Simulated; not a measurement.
# Si5H12O in a box: levels of theory

Aim: for Si5H12O in a box, compare levels of theory; the runs are relaxing the atoms and single point.

Computed with an electronic-structure code (DFT PBE, scalar-relativistic, plane waves, PAW, and further levels as typed in the inputs, unless a step's input says otherwise).

### Step 1. The system as given

Symmetry: P1, No. 1, triclinic system. The conventional cell has a = 15.000 Å, b = 15.000 Å, c = 15.000 Å, α = 90.00°, β = 90.00°, γ = 90.00°. Si (site symmetry 1) has 1 O at 1.73 Å as nearest neighbours. Si (site symmetry 1) has 3 H at 1.47 Å as nearest neighbours. O (site symmetry 1) has 2 Si at 1.72 to 1.73 Å as nearest neighbours. H (site symmetry 1) has 1 Si at 1.47 Å as nearest neighbours. Only part of the 18 independent sites is listed.

Coordinates:

```
Si O H
1.0
    15.00000    0.00000    0.00000
     0.00000   15.00000    0.00000
     0.00000    0.00000   15.00000
Si O H
5 1 12
Direct
  0.49419 0.52436 0.49702
  0.42217 0.43255 0.40372
  0.48095 0.47513 0.63746
  0.42358 0.65504 0.49098
  0.66085 0.44331 0.46987
  0.60372 0.54300 0.46608
  0.32676 0.43264 0.42617
  0.43434 0.46388 0.31166
  0.45735 0.34156 0.41298
  0.53134 0.53413 0.69734
  0.51543 0.38362 0.64392
  0.38624 0.47572 0.66269
  0.32992 0.64220 0.51687
  0.46650 0.71794 0.55269
  0.42798 0.69004 0.39954
  0.66179 0.40674 0.56078
  0.62303 0.37867 0.40667
  0.75386 0.45948 0.44354
```

### Step 2. Relaxing the atoms: Si5H12O in a box, no spin

File input.yaml:

```yaml
crystal:
  lattice:
    - [15.0, 0.0, 0.0]
    - [0.0, 15.0, 0.0]
    - [0.0, 0.0, 15.0]
  atoms:
    - { symbol: Si, position: [0.49419329, 0.52435904, 0.49702363] }
    - { symbol: Si, position: [0.42216539, 0.43255418, 0.40371801] }
    - { symbol: Si, position: [0.48094991, 0.4751268, 0.6374619] }
    - { symbol: Si, position: [0.42357569, 0.6550365, 0.49098263] }
    - { symbol: O, position: [0.6037207, 0.54299766, 0.46608364] }
    - { symbol: Si, position: [0.66085429, 0.44330918, 0.469872] }
    - { symbol: H, position: [0.32676216, 0.43263849, 0.42617391] }
    - { symbol: H, position: [0.4343436, 0.46388065, 0.31165775] }
    - { symbol: H, position: [0.4573503, 0.341556, 0.4129836] }
    - { symbol: H, position: [0.53133819, 0.53412548, 0.69733611] }
    - { symbol: H, position: [0.51542816, 0.38361683, 0.64391757] }
    - { symbol: H, position: [0.38624482, 0.47571666, 0.66269386] }
    - { symbol: H, position: [0.32991795, 0.64219982, 0.51687459] }
    - { symbol: H, position: [0.46649747, 0.71793692, 0.55268908] }
    - { symbol: H, position: [0.42798237, 0.69004379, 0.39954141] }
    - { symbol: H, position: [0.66178864, 0.40674298, 0.56077972] }
    - { symbol: H, position: [0.6230319, 0.37867438, 0.40667401] }
    - { symbol: H, position: [0.75385518, 0.45948463, 0.44353657] }
scf:
  occupations: { method: gaussian, width: 0.02 }
output:
  forces: true
  stress: false
  eigenvalues: true
  write_density: true
  write_potential: true
  elf: true
  volumetric_format: npy
kpoints:
  mp_grid: { grid: [1, 1, 1] }
hamiltonian:
  xc: pbe
  pseudopotentials: { kind: paw, paw: { folder: soft_1 } }
relax:
  f_tol: 0.02
  max_steps: 80
```

Command:

```console
$ dft run input.yaml --threads 4 --pin off --max-ram 20480MiB --backend cpu --events-out ev --progress --plain --runs-dir out
```

The program printed:

```text
Warning: RAYON_NUM_THREADS=4 ignored (pool sized by the plan → 4); use --threads N
Engine: dft, x86_64-unknown-linux-gnu
Pseudopotentials: kind: paw
Pseudopotential: Si, paw, valence charge 4, recommended cutoff 420 eV (normal), <dir>
Pseudopotential: O, paw, valence charge 6, recommended cutoff 420 eV (normal), <dir>
Pseudopotential: H, paw, valence charge 1, recommended cutoff 420 eV (normal), <dir>
Functional definition: PBE
  parameter kappa = 0.804
  parameter beta = 0.06672455060314922
  exchange = pbe_x(kappa = kappa, mu = beta*pi^2/3)
  correlation = pbe_c(beta = beta)
Crystal: 18 atoms, lattice volume = 3375.000 Å³
Basis set: ecut = 420 eV, 65867 PW (Γ), exchange–correlation on 216×216×216 points (8 copies of the dense FFT grid, shifted against one another)
Bands: 37, of which v1, the nominal top of the filled ones, is band 19 counted from 1 (18 counted from 0)
Symmetry: 1 space group operations
Space group: P1 (ITA 1), of the structure as read, at distance tolerance 1.5e-4 Å
k-points: 1
Non-local potential: Si, projectors of the file, l = 0: 2, l = 1: 2, l = 2: 1
Non-local potential: O, projectors of the file, l = 0: 2, l = 1: 2, l = 2: 1
Non-local potential: H, projectors of the file, l = 0: 2, l = 1: 1
PAW form: soft (Blöchl's): semilocal exchange-correlation on the pseudo side does not see the compensation charge
PAW one-centre angular grid: Si, 110 points (default); XC on 64 Gauss nodes
PAW one-centre angular grid: O, 110 points (default); XC on 64 Gauss nodes
PAW one-centre angular grid: H, 110 points (default); XC on 64 Gauss nodes
Initial density: superposition of atomic densities (neutral atoms: chi_scale 0, normalization atom)
Initial wavefunctions: pseudopotential atomic-orbital guess
Functional: x = pbe(κ = 0.804, μ = 0.2195149727645171), c = pbe(β = 0.06672455060314922)
SCF iter   1: F=—  HF=-3942.768605 eV  |F-HF|=—  |Δ(HF+E_count)|=         —  Δρ=2.43e-2  dr2=1.76e1  ethr=3.10e-3  ⟨swp⟩=10.0  Hψ=296  notcnv=0  defer=9
preconditioner: auto → Resta (q_TF=auto, 1.292 Å⁻¹)  ε∞=1.1  [insulator: Δε(μ)=4.698 eV  Ē_g=11.146 eV  σ=0.020 eV  W_gap=1.00  n_scr=122 (ndim 8)  ℏωp=3.8 eV  f_vac=0.835  D(μ)=0.00/eV (n_scr^D=0)  ε∞_Penn≈1.1  vacuum switching on, ρ_ref=9.0e-3 e/Å³]
SCF iter   2: F=—  HF=-3938.169463 eV  |F-HF|=—  |Δ(HF+E_count)|=    4.60e0  Δρ=1.31e-2  dr2=4.59e0  ethr=3.10e-3  ⟨swp⟩=6.0  Hψ=111  notcnv=0  defer=9
SCF iter   3: F=—  HF=-3937.572587 eV  |F-HF|=—  |Δ(HF+E_count)|=   5.97e-1  Δρ=8.39e-3  dr2=2.50e0  ethr=3.10e-3  ⟨swp⟩=5.0  Hψ=105  notcnv=0  defer=9
SCF iter   4: F=—  HF=-3936.938799 eV  |F-HF|=—  |Δ(HF+E_count)|=   6.34e-1  Δρ=8.89e-4  dr2=1.71e-2  ethr=3.10e-3  ⟨swp⟩=4.0  Hψ=83  notcnv=0  defer=9
SCF iter   5: F=—  HF=-3936.938863 eV  |F-HF|=—  |Δ(HF+E_count)|=   6.43e-5  Δρ=2.85e-4  dr2=2.41e-3  ethr=4.50e-5  ⟨swp⟩=5.0  Hψ=84  notcnv=0  defer=9
SCF iter   6: F=—  HF=-3936.938884 eV  |F-HF|=—  |Δ(HF+E_count)|=   2.06e-5  Δρ=6.49e-5  dr2=1.88e-4  ethr=6.35e-6  ⟨swp⟩=2.0  Hψ=42  notcnv=0  defer=9
SCF iter   7: F=—  HF=-3936.938878 eV  |F-HF|=—  |Δ(HF+E_count)|=   5.42e-6  Δρ=2.74e-5  dr2=1.63e-5  ethr=4.93e-7  ⟨swp⟩=2.0  Hψ=55  notcnv=0  defer=9
SCF iter   8: F=-3936.938882 eV  HF=-3936.938882 eV  |F-HF|=3.10e-8  |Δ(HF+E_count)|=   3.49e-6  Δρ=7.67e-6  dr2=1.35e-6  ethr=2.63e-8  ⟨swp⟩=49.0  Hψ=676  notcnv=0
SCF 1 converged in 8 iterations: F = -3936.938882 eV  dr2 = 1.35e-6
relax step   1: F+E_penalty+E_count = -3936.93888194 eV  Δ(F+E_penalty+E_count) = +0.000e0 eV  max|allowed force component| = 1.704e0 eV/Å  Δτ_max = 0.0000 Å  (8 SCF iters, dr2 threshold 1.00e-5 eV, accepted)
Initial density: handed on by an earlier stage of this run
Initial wavefunctions: those handed on with the density
iter 1 solved again at ethr=1.94e-3 eV; its pass at ethr=3.10e-3 eV (dr2=7.35e-1 eV) is discarded
SCF iter   1: F=—  HF=-3937.549252 eV  |F-HF|=—  |Δ(HF+E_count)|=         —  Δρ=5.47e-3  dr2=7.69e-1  ethr=1.94e-3  ⟨swp⟩=1.0  Hψ=211  notcnv=0  defer=9
preconditioner: auto → Resta (q_TF=auto, 1.292 Å⁻¹)  ε∞=1.2  [insulator: Δε(μ)=4.361 eV  Ē_g=9.478 eV  σ=0.020 eV  W_gap=1.00  n_scr=122 (ndim 8)  ℏωp=3.8 eV  f_vac=0.865  D(μ)=0.00/eV (n_scr^D=0)  ε∞_Penn≈1.2  vacuum switching on, ρ_ref=6.5e-3 e/Å³]
SCF iter   2: F=—  HF=-3937.394941 eV  |F-HF|=—  |Δ(HF+E_count)|=   1.54e-1  Δρ=2.20e-3  dr2=1.01e-1  ethr=1.94e-3  ⟨swp⟩=5.0  Hψ=62  notcnv=0  defer=9
SCF iter   3: F=—  HF=-3937.389064 eV  |F-HF|=—  |Δ(HF+E_count)|=   5.88e-3  Δρ=1.18e-3  dr2=2.92e-2  ethr=2.65e-4  ⟨swp⟩=3.0  Hψ=74  notcnv=0  defer=13
SCF iter   4: F=—  HF=-3937.388524 eV  |F-HF|=—  |Δ(HF+E_count)|=   5.40e-4  Δρ=5.93e-4  dr2=1.00e-2  ethr=7.68e-5  ⟨swp⟩=3.0  Hψ=53  notcnv=0  defer=13
SCF iter   5: F=—  HF=-3937.386594 eV  |F-HF|=—  |Δ(HF+E_count)|=   1.93e-3  Δρ=8.35e-5  dr2=1.92e-4  ethr=2.64e-5  ⟨swp⟩=3.0  Hψ=66  notcnv=0  defer=13
SCF iter   6: F=-3937.386621 eV  HF=-3937.386619 eV  |F-HF|=2.02e-6  |Δ(HF+E_count)|=   2.45e-5  Δρ=1.69e-5  dr2=8.27e-6  ethr=2.63e-7  ⟨swp⟩=35.0  Hψ=509  notcnv=0
SCF 2 converged in 6 iterations: F = -3937.386621 eV  dr2 = 8.27e-6
relax step   2: F+E_penalty+E_count = -3937.38662090 eV  Δ(F+E_penalty+E_count) = -4.477e-1 eV  max|allowed force component| = 1.154e0 eV/Å  Δτ_max = 0.1942 Å  (6 SCF iters, dr2 threshold 1.00e-4 eV, accepted)
iter 1 solved again at ethr=5.57e-4 eV; its pass at ethr=3.10e-3 eV (dr2=2.12e-1 eV) is discarded
SCF iter   1: F=—  HF=-3937.519313 eV  |F-HF|=—  |Δ(HF+E_count)|=         —  Δρ=3.21e-3  dr2=2.19e-1  ethr=5.57e-4  ⟨swp⟩=1.0  Hψ=153  notcnv=0  defer=13
preconditioner: auto → Resta (q_TF=auto, 1.292 Å⁻¹)  ε∞=1.2  [insulator: Δε(μ)=4.381 eV  Ē_g=9.477 eV  σ=0.020 eV  W_gap=1.00  n_scr=122 (ndim 8)  ℏωp=3.8 eV  f_vac=0.864  D(μ)=0.00/eV (n_scr^D=0)  ε∞_Penn≈1.2  vacuum switching on, ρ_ref=6.5e-3 e/Å³]
SCF iter   2: F=—  HF=-3937.478629 eV  |F-HF|=—  |Δ(HF+E_count)|=   4.07e-2  Δρ=1.36e-3  dr2=3.58e-2  ethr=5.57e-4  ⟨swp⟩=3.0  Hψ=44  notcnv=0  defer=13
SCF iter   3: F=—  HF=-3937.479121 eV  |F-HF|=—  |Δ(HF+E_count)|=   4.92e-4  Δρ=7.21e-4  dr2=1.50e-2  ethr=9.42e-5  ⟨swp⟩=3.0  Hψ=65  notcnv=0  defer=13
SCF iter   4: F=—  HF=-3937.476042 eV  |F-HF|=—  |Δ(HF+E_count)|=   3.08e-3  Δρ=2.04e-4  dr2=1.05e-3  ethr=3.93e-5  ⟨swp⟩=3.0  Hψ=53  notcnv=0  defer=13
SCF iter   5: F=—  HF=-3937.475919 eV  |F-HF|=—  |Δ(HF+E_count)|=   1.23e-4  Δρ=4.72e-5  dr2=5.92e-5  ethr=2.77e-6  ⟨swp⟩=2.0  Hψ=64  notcnv=0  defer=13
SCF iter   6: F=-3937.475936 eV  HF=-3937.475935 eV  |F-HF|=9.17e-7  |Δ(HF+E_count)|=   1.62e-5  Δρ=1.14e-5  dr2=3.57e-6  ethr=1.56e-7  ⟨swp⟩=32.0  Hψ=546  notcnv=0
SCF 3 converged in 6 iterations: F = -3937.475936 eV  dr2 = 3.57e-6
relax step   3: F+E_penalty+E_count = -3937.47593627 eV  Δ(F+E_penalty+E_count) = -8.932e-2 eV  max|allowed force component| = 6.398e-1 eV/Å  Δτ_max = 0.1131 Å  (6 SCF iters, dr2 threshold 8.32e-5 eV, accepted)
[... 8 lines left out ...]
relax step   4: F+E_penalty+E_count = -3937.50616408 eV  Δ(F+E_penalty+E_count) = -3.023e-2 eV  max|allowed force component| = 3.295e-1 eV/Å  Δτ_max = 0.2000 Å  (5 SCF iters, dr2 threshold 1.00e-4 eV, accepted)
[... 9 lines left out ...]
relax step   5: F+E_penalty+E_count = -3937.55569331 eV  Δ(F+E_penalty+E_count) = -4.953e-2 eV  max|allowed force component| = 2.962e-1 eV/Å  Δτ_max = 0.1998 Å  (6 SCF iters, dr2 threshold 2.88e-5 eV, accepted)
[... 8 lines left out ...]
relax step   6: F+E_penalty+E_count = -3937.56673685 eV  Δ(F+E_penalty+E_count) = -1.104e-2 eV  max|allowed force component| = 1.240e-1 eV/Å  Δτ_max = 0.1006 Å  (6 SCF iters, dr2 threshold 2.33e-5 eV, accepted)
[... 8 lines left out ...]
relax step   7: F+E_penalty+E_count = -3937.56925402 eV  Δ(F+E_penalty+E_count) = -2.517e-3 eV  max|allowed force component| = 4.730e-2 eV/Å  Δτ_max = 0.0479 Å  (6 SCF iters, dr2 threshold 2.69e-6 eV, accepted)
[... 9 lines left out ...]
relax step   8: F+E_penalty+E_count = -3937.57038027 eV  Δ(F+E_penalty+E_count) = -1.126e-3 eV  max|allowed force component| = 6.981e-2 eV/Å  Δτ_max = 0.0579 Å  (7 SCF iters, accepted)
[... 8 lines left out ...]
relax step   9: F+E_penalty+E_count = -3937.57058797 eV  Δ(F+E_penalty+E_count) = -2.077e-4 eV  max|allowed force component| = 3.443e-2 eV/Å  Δτ_max = 0.0179 Å  (6 SCF iters, dr2 threshold 7.09e-7 eV, accepted)
SCF iter   1: F=—  HF=-3937.570603 eV  |F-HF|=—  |Δ(HF+E_count)|=         —  Δρ=1.56e-4  dr2=5.13e-4  ethr=1.45e-5  ⟨swp⟩=3.0  Hψ=97  notcnv=0  defer=13
preconditioner: auto → Resta (q_TF=auto, 1.292 Å⁻¹)  ε∞=1.2  [insulator: Δε(μ)=4.455 eV  Ē_g=9.547 eV  σ=0.020 eV  W_gap=1.00  n_scr=122 (ndim 8)  ℏωp=3.8 eV  f_vac=0.864  D(μ)=0.00/eV (n_scr^D=0)  ε∞_Penn≈1.2  vacuum switching on, ρ_ref=6.6e-3 e/Å³]
SCF iter   2: F=—  HF=-3937.570514 eV  |F-HF|=—  |Δ(HF+E_count)|=   8.91e-5  Δρ=7.00e-5  dr2=8.66e-5  ethr=1.35e-6  ⟨swp⟩=1.0  Hψ=45  notcnv=0  defer=13
SCF iter   3: F=—  HF=-3937.570722 eV  |F-HF|=—  |Δ(HF+E_count)|=   2.09e-4  Δρ=1.62e-5  dr2=7.22e-6  ethr=2.28e-7  ⟨swp⟩=3.0  Hψ=54  notcnv=0  defer=13
SCF iter   4: F=—  HF=-3937.570722 eV  |F-HF|=—  |Δ(HF+E_count)|=   3.82e-7  Δρ=8.72e-6  dr2=2.15e-6  ethr=1.90e-8  ⟨swp⟩=2.0  Hψ=43  notcnv=0  defer=13
SCF iter   5: F=-3937.570722 eV  HF=-3937.570722 eV  |F-HF|=1.03e-7  |Δ(HF+E_count)|=   2.26e-7  Δρ=1.71e-6  dr2=7.56e-8  ethr=2.63e-10  ⟨swp⟩=21.0  Hψ=391  notcnv=0
SCF 10 converged in 5 iterations: F = -3937.570722 eV  dr2 = 7.56e-8
relax step  10: F+E_penalty+E_count = -3937.57072180 eV  Δ(F+E_penalty+E_count) = -1.338e-4 eV  max|allowed force component| = 1.897e-2 eV/Å  Δτ_max = 0.0086 Å  (5 SCF iters, accepted)
WARN: The output density's exchange-correlation potential varies sharply where the density is thin. Do not read a vacuum level from v_tot or v_xc, or from such a field of the output density. On a cell that repeats whose density bears no net charge and no dipole along the vacuum's axis use v_es (v_loc + v_h of the components); under efield.dipole_correction with no amplitude use v_es + v_field, which holds any external_charges[].barrier, or the levels of the report's work_function block, which leave it out; under a non-zero efield.amplitude the vacuum is tilted and has no level; on a cell that repeats and bears such a dipole with no correction it is tilted too, and efield.dipole_correction with no amplitude gives each side of its ramp a level where efield: is served; in a cell that repeats whose density bears a net charge (total_charge, or a fill off its count) it is curved and has none; of a slab under crystal.periodic whose density bears no net charge use v_es, which has a level on each side, short of where the two are joined; of another it falls or rises all the way out and has none; of a slab beside external_charges read slab_vacuum_level instead, which it has where they leave it neutral. The grid or the basis barely resolves most such structure, and the values can differ between equally converged runs; as a rule a tighter scf.convergence.dr2_threshold does not remove it. Where the density itself ripples (under the LDA too) a higher basis.ecutwfc lessens it. The files hold the spikes' plane waves up to the density's cutoff. Files: v_tot_of_output_density and the like, and their columns of v_z.tsv (output.write_potential); v_xc_of_output_density and the like, and their columns of v_comp_z.tsv (output.write_potential_components). Measured: with its Gaussian average of σ = 0.25 Å subtracted twice, the exchange-correlation potential is over 0.1 eV at 380 of the grid points where the equally averaged density (valence and model cores) is under 1e-3 e/Å³, and 0.269 eV at the most among them, at an averaged density of 9.6e-4 e/Å³. The input density's (outcome.potential() and, of a run that writes arrays, v_tot and v_xc) is over 0.1 eV, so measured, at 376 points of its own thin density, 0.268 eV at the most. See output.write_potential in the manual, Limitations
SCF converged after 5 iterations
Free energy (F): -3937.570722 eV
Harris-Foulkes:  -3937.570722 eV  (|F-HF|=1.03e-7)
Internal energy: -3937.570722 eV  (E = F + TS)
E sigma→0 (E₀):  -3937.570722 eV
Fermi energy:    -3.853575 eV
--- Per-component energies (eV) ---
  E_band       = -387.447001
  E_kinetic    = 532.852508
  E_local      = -4700.890251  (includes V_loc(G=0)·N_el)
  E_nonlocal   = 173.703980
  E_hartree    = 2065.710410
  E_xc         = -457.158684
  E_vxc        = -462.492124  (∫ρ·V_xc dr)
  E_paw        = -2729.263138  (= ΣΔE_a)
  E_vpaw       = -62.030633  (= ΣTr[D̂ρ^β])
  E_aug_tail   = -0.010912  (compensation charges beyond the density's cutoff)
  E_ewald      = 1177.485365
  E_smearing   = -0.000000  (= −TS)
  E_closure    = 0.000000  (closes the sum)
  Σ components = -3937.570722   (vs F -3937.570722, Δ=0.00e0)
--- Forces (eV/Å), atoms counted from 1 ---
  atom   1  Si    -0.00730337     0.00497008     0.00093115
  atom   2  Si     0.00275120    -0.00305507     0.00222233
  atom   3  Si     0.00167802    -0.00385000    -0.00209011
  atom   4  Si    -0.00938623     0.00159239     0.00207332
  atom   5  O      0.01189332    -0.00813737    -0.00151122
  atom   6  Si    -0.00626167     0.01896541    -0.00187335
  atom   7  H      0.00104701     0.00083274     0.00087825
  atom   8  H     -0.00049876     0.00125544     0.00161233
  atom   9  H      0.00026009     0.00093525     0.00000703
  atom  10  H     -0.00127326     0.00068012    -0.00150777
  atom  11  H      0.00016462     0.00086583    -0.00043356
  atom  12  H      0.00045918     0.00040517    -0.00149036
  atom  13  H      0.01163842    -0.00029208    -0.00286168
  atom  14  H     -0.00178792    -0.00114310    -0.00408281
  atom  15  H      0.00038800     0.00042245     0.00456332
  atom  16  H      0.00165883    -0.00459382    -0.00281304
  atom  17  H      0.00314765    -0.00352413     0.00306392
  atom  18  H     -0.00856681    -0.00642787     0.00332225
  max |Σ_I F_I| component: 9.86e-5 eV/Å
--- Band table (eV) ---
  k-point 0: bands = ["-24.4499", "-14.5004", "-13.2718", "-12.8522", "-12.8311", "-11.2242", "-9.5206", "-9.3831", "-9.2984", "-8.3234", "-8.2977", "-8.2762", "-8.0781", "-8.0763", "-7.9999", "-7.5890", "-7.5218", "-6.1479", "-6.0816", "-1.6255", "-0.8257", "-0.8136", "-0.5028", "-0.4210", "-0.0127", "0.1418", "0.2192", "0.2860", "0.4467", "0.4673", "0.5164", "0.5871", "0.6660", "0.7664", "0.8320", "0.9193", "0.9498"]
--- Relaxed structure (10 steps of the walk, 10 accepted, 0 SCFs on fresh bases) ---
  F+E_penalty+E_count = -3937.57072180 eV   max|allowed force component| = 1.897e-2 eV/Å
  atoms:
    - { symbol: Si, position: [0.4873087188792932, 0.5165922575841833, 0.5001757486469952] }
    - { symbol: Si, position: [0.4044961185831639, 0.42318700372264567, 0.40408625483612587] }
    - { symbol: Si, position: [0.4659318722537932, 0.4676791576049387, 0.6483851680675008] }
    - { symbol: Si, position: [0.4343396261258929, 0.6638529137446456, 0.48666726385473297] }
    - { symbol: O, position: [0.5952070068599447, 0.5167499585936383, 0.47301146880630096] }
    - { symbol: Si, position: [0.6827909865475468, 0.4507265280847172, 0.46300119431945685] }
    - { symbol: H, position: [0.30816140242158513, 0.4287810839831077, 0.4293972758607221] }
    - { symbol: H, position: [0.4141496990364106, 0.45149275668904704, 0.3089324161556539] }
    - { symbol: H, position: [0.43358949913491973, 0.3280510401301055, 0.4116842964762971] }
    - { symbol: H, position: [0.5157462706341208, 0.5250921943094249, 0.7129676113280515] }
    - { symbol: H, position: [0.49616121059304547, 0.37335300049448417, 0.6603769735348529] }
    - { symbol: H, position: [0.3686311206035626, 0.47254866111996063, 0.6698538547999027] }
    - { symbol: H, position: [0.33749796801203685, 0.6653025037893207, 0.5107521141555182] }
    - { symbol: H, position: [0.4833446263075237, 0.7253472073237074, 0.5480099650159319] }
    - { symbol: H, position: [0.4444220132267014, 0.697148745036548, 0.3932023195431111] }
    - { symbol: H, position: [0.7038479521652267, 0.40787951719759824, 0.5504838604743396] }
    - { symbol: H, position: [0.6648579250157315, 0.3796587702102229, 0.3954725056611546] }
    - { symbol: H, position: [0.7595159935995007, 0.506556690381704, 0.43353969846335083] }
```

It took 1.8 min on 4 threads of Intel Xeon Platinum 8259CL at 2.50GHz (Skylake/Cascade Lake), shared host; peak memory 1.7 GiB.

The steps of the relaxation:

```
step  energy from step 1 (eV/cell)  largest force component (eV/Å)
   1                        0.0000                          1.7035
   2                       -0.4477                          1.1538
   3                       -0.5371                          0.6398
   4                       -0.5673                          0.3295
   5                       -0.6168                          0.2962
   6                       -0.6279                          0.1240
   7                       -0.6304                          0.0473
   8                       -0.6315                          0.0698
   9                       -0.6317                          0.0344
  10                       -0.6318                          0.0190
```

Step 1 is the start.

Density in a lattice plane of the grid's cell (edges 15.00 and 15.00 Å, at 0.507 of the third edge), which holds Si and O and H.

Ten even steps from ' ' (0.00 e/Å³) to '@' (4.20 e/Å³):
```
                                                
                                                
                                                
                                                
                                                
                        ::..                    
                        ..                      
                      ..                        
                      ....                      
                          ::%%==                
                      ..  ..@@++  ..::          
                                                
                                                
                                                
                                                
                                                
                                                
                                                
                                                
                                                
```
Columns run along the first of these edges and rows up along the second, over one cell in 24 and 20 even steps from the bottom left corner. Atoms in the plane (fractional): Si at (0.49, 0.50), O at (0.60, 0.47), H at (0.76, 0.43).

ELF in the same plane.

Ten even steps from ' ' (0.00) to '@' (1.00):
```
                                                
                                                
                        ..::..                  
              ....    ::%%@@%%--                
            ==%%%%++..##@@@@@@++                
          ..##@@@@@@**##@@@@@@::                
            ==@@@@@@##::##**::                  
              ..====++@@@@++      ..            
                    ==%%%%------  ....          
                  ..==--::####%%==--##%%**::    
          ::++**::--%%%%--**####--@@@@@@@@%%::  
          --****--::++**::..++==..%%@@@@@@@@==  
                ..==**--          ::%%@@@@**..  
                --@@@@@@::            ....      
                ++@@@@@@==                      
                ::%%%%##::                      
                  ..::..                        
                                                
                                                
                                                
```
Columns run along the first of these edges and rows up along the second, over one cell in 24 and 20 even steps from the bottom left corner. Atoms in the plane (fractional): Si at (0.49, 0.50), O at (0.60, 0.47), H at (0.76, 0.43).

Both are smooth fields of the valence electrons: close to the nuclei they are not physical.

Outside the cores ELF peaks at 1.00 beside H, off the lines to its neighbours, 1.0 Å from H; 1.00 at H; 0.98 on the Si–Si line, 1.1 Å from Si.

(Part 1 of 2 ends here.)
